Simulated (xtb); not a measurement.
**GFN2-xTB run of GeSiH5ClO (SMILES [SiH3][O][GeH2][Cl])**

Wanted: a geometry optimisation of GeSiH5ClO. 

The results are computed with xtb 6.7.1.

9 further runs of the same task are left out: 4 that didn't finish, 5 set aside as unsound or not needed.

## Step 1: Starting point

GeSiH5ClO has 9 atoms, charge 0, and is taken as a singlet. As SMILES, `[SiH3][O][GeH2][Cl]`. The shape comes from a force field and isn't a relaxed structure. This is one conformer, not always the lowest. The run starts from this shape.

Bond lengths: Si1–O2 1.663 Å, O2–Ge3 1.805 Å, Ge3–Cl4 2.192 Å, Si1–H5 1.472 Å, Si1–H6 1.469 Å, Si1–H7 1.495 Å, Ge3–H8 1.480 Å, Ge3–H9 1.518 Å. Some angles: Si1–O2–Ge3 104.9°, O2–Ge3–Cl4 107.0°, O2–Si1–H5 111.7°, O2–Si1–H6 114.2°, O2–Si1–H7 110.6°, O2–Ge3–H8 110.3°, O2–Ge3–H9 108.1°, Cl4–Ge3–H8 112.3°, Cl4–Ge3–H9 107.2°, H5–Si1–H6 107.0°.

## Step 2: A structure relaxation at GFN2-xTB

Contents of input.inp:

```
$chrg 0
$spin 0
$end
```

Contents of start.xyz:

```xyz
9
start
Si     0.087600     1.394700     0.184400
O      0.541200    -0.004200     0.960700
Ge    -0.041700    -1.338400    -0.106500
Cl     0.642800    -3.218500     0.789000
H      0.457500     2.591900     0.957400
H      0.664700     1.553300    -1.157200
H     -1.399800     1.461600     0.046000
H     -1.514500    -1.284400    -0.239800
H      0.650600    -1.202300    -1.451000
```

The run is started by

```
xtb start.xyz -I input.inp --gfn 2 --opt --json > start.out 2> xtb.err
```

The log of the run:

```text
* xtb version 6.7.1
[...]
          :  # basis functions                  39          :
[...]
          :  # electrons                        26          :
[...]
          :  Hamiltonian                  GFN2-xTB          :
[...]
          :  net charge                          0          :
          :  unpaired electrons                  0          :
[...]
   *** convergence criteria satisfied after 15 iterations ***
[...]
   *** GEOMETRY OPTIMIZATION CONVERGED AFTER 30 ITERATIONS ***
[...]
   *** convergence criteria satisfied after 3 iterations ***
[...]
         ::                     SUMMARY                     ::
         :::::::::::::::::::::::::::::::::::::::::::::::::::::
         :: total energy             -14.951799406385 Eh    ::
         :: gradient norm              0.000445663971 Eh/a0 ::
         :: HOMO-LUMO gap              6.184316779630 eV    ::
         ::.................................................::
         :: SCC energy               -15.013644413259 Eh    ::
         :: -> isotropic ES            0.032724740860 Eh    ::
         :: -> anisotropic ES         -0.001143898921 Eh    ::
         :: -> anisotropic XC         -0.000779140319 Eh    ::
         :: -> dispersion             -0.006174000242 Eh    ::
         :: repulsion energy           0.061845006874 Eh    ::
         :: add. restraining           0.000000000000 Eh    ::
         :: total charge              -0.000000000000 e     ::
         :::::::::::::::::::::::::::::::::::::::::::::::::::::
[...]
        13        2.0000           -0.4191380             -11.4053 (HOMO)
        14                         -0.1918686              -5.2210 (LUMO)
[...]
     #   Z          covCN         q      C6AA      α(0)
     1  14          3.585     0.523    97.767    19.005
     2   8          1.551    -0.443    21.783     6.297
     3  32          3.531     0.281   167.599    23.326
     4  17          0.818    -0.126   102.975    15.524
     5   1          0.918    -0.086     5.087     3.528
     6   1          0.918    -0.087     5.144     3.547
     7   1          0.919    -0.080     4.922     3.470
     8   1          0.937     0.013     2.844     2.637
     9   1          0.936     0.006     2.958     2.689
[...]
     #   Z sym  total        # sym  WBO       # sym  WBO       # sym  WBO
 ---------------------------------------------------------------------------
     1  14      3.779 --     2      1.031     5      0.895     6      0.895
                             7      0.893
     2   8      2.341 --     3      1.092     1      1.031
     3  32      3.936 --     4      1.217     2      1.092     8      0.797
                             9      0.793
     4  17      1.404 --     3      1.217
     5   1      0.993 --     1      0.895
     6   1      0.992 --     1      0.895
     7   1      0.994 --     1      0.893
     8   1      1.000 --     3      0.797
     9   1      1.000 --     3      0.793
 ---------------------------------------------------------------------------
[...]
molecular dipole:
                 x           y           z       tot (Debye)
 q only:       -0.015       0.155      -0.315
   full:       -0.084       0.023      -0.407       1.058
molecular quadrupole (traceless):
[...]
          | TOTAL ENERGY              -14.951799406385 Eh   |
          | GRADIENT NORM               0.000445663971 Eh/α |
          | HOMO-LUMO GAP               6.184316779630 eV   |
           -------------------------------------------------
[...]
```

Standard error:

```text
normal termination of xtb
```

It also wrote xtbopt.xyz:

```text
9
 energy: -14.951799406385 gnorm: 0.000445663971 xtb: 6.7.1 (unknown-commit)
Si           0.04810667964292        1.61900912204545        0.17559339685452
O           -0.43186511257536        0.09795216701171       -0.16004003208047
Ge          -0.12810342069248       -1.59457945418211       -0.29848560888892
Cl           0.99392374956953       -2.18199365792465        1.35433951818883
H            0.80565789372078        1.62011184879362        1.42748298860998
H            0.88272286145581        2.07766574503961       -0.93564318844172
H           -1.21927816384990        2.33567462113267        0.28031676797594
H           -1.50379632770419       -2.20450504666760       -0.28239455629446
H            0.64103184043279       -1.81563534524862       -1.57816928592375
```

Wall time 0.2 s (1 thread of Arm Neoverse V1, shared host).

The path in brief:

```tsv
step	energy from the first frame kept (eV)
0	0.0000
2	-0.3800
4	-0.5187
6	-0.5600
8	-0.5766
10	-0.5851
12	-0.5897
14	-0.5971
16	-0.5805
18	-0.6071
20	-0.6125
22	-0.6139
24	-0.6145
26	-0.6160
28	-0.6169
29	-0.6170
```

After the run. Bond lengths: Si1–O2 1.630 Å, O2–Ge3 1.725 Å, Ge3–Cl4 2.082 Å, Si1–H5 1.463 Å, Si1–H6 1.463 Å, Si1–H7 1.460 Å, Ge3–H8 1.505 Å, Ge3–H9 1.509 Å. Some angles: Si1–O2–Ge3 151.7°, O2–Ge3–Cl4 107.9°, O2–Si1–H5 109.2°, O2–Si1–H6 107.7°, O2–Si1–H7 102.5°, O2–Ge3–H8 103.6°, O2–Ge3–H9 107.5°, Cl4–Ge3–H8 111.7°, Cl4–Ge3–H9 110.9°, H5–Si1–H6 110.7°.

## Step 3: Results

Level: GFN2-xTB.

| quantity | value |
| --- | --- |
| total energy at the end | -14.95180 Eh |
| dipole moment | 1.06 D |
| HOMO energy | -11.41 eV |
| LUMO energy | -5.22 eV |
| HOMO–LUMO gap | 6.18 eV |
| dispersion energy | -16.21 kJ/mol |
| mean polarisability (D4 model) | 80.0 bohr³ |

**Reading.** At the final geometry: Bond lengths: Si1–O2 1.630 Å, O2–Ge3 1.725 Å, Ge3–Cl4 2.082 Å, Si1–H5 1.463 Å, Si1–H6 1.463 Å, Si1–H7 1.460 Å, Ge3–H8 1.505 Å, Ge3–H9 1.509 Å. Some angles: Si1–O2–Ge3 151.7°, O2–Ge3–Cl4 107.9°, O2–Si1–H5 109.2°, O2–Si1–H6 107.7°, O2–Si1–H7 102.5°, O2–Ge3–H8 103.6°, O2–Ge3–H9 107.5°, Cl4–Ge3–H8 111.7°, Cl4–Ge3–H9 110.9°, H5–Si1–H6 110.7°. The optimisation took 30 steps and changed the energy by -0.617 eV.
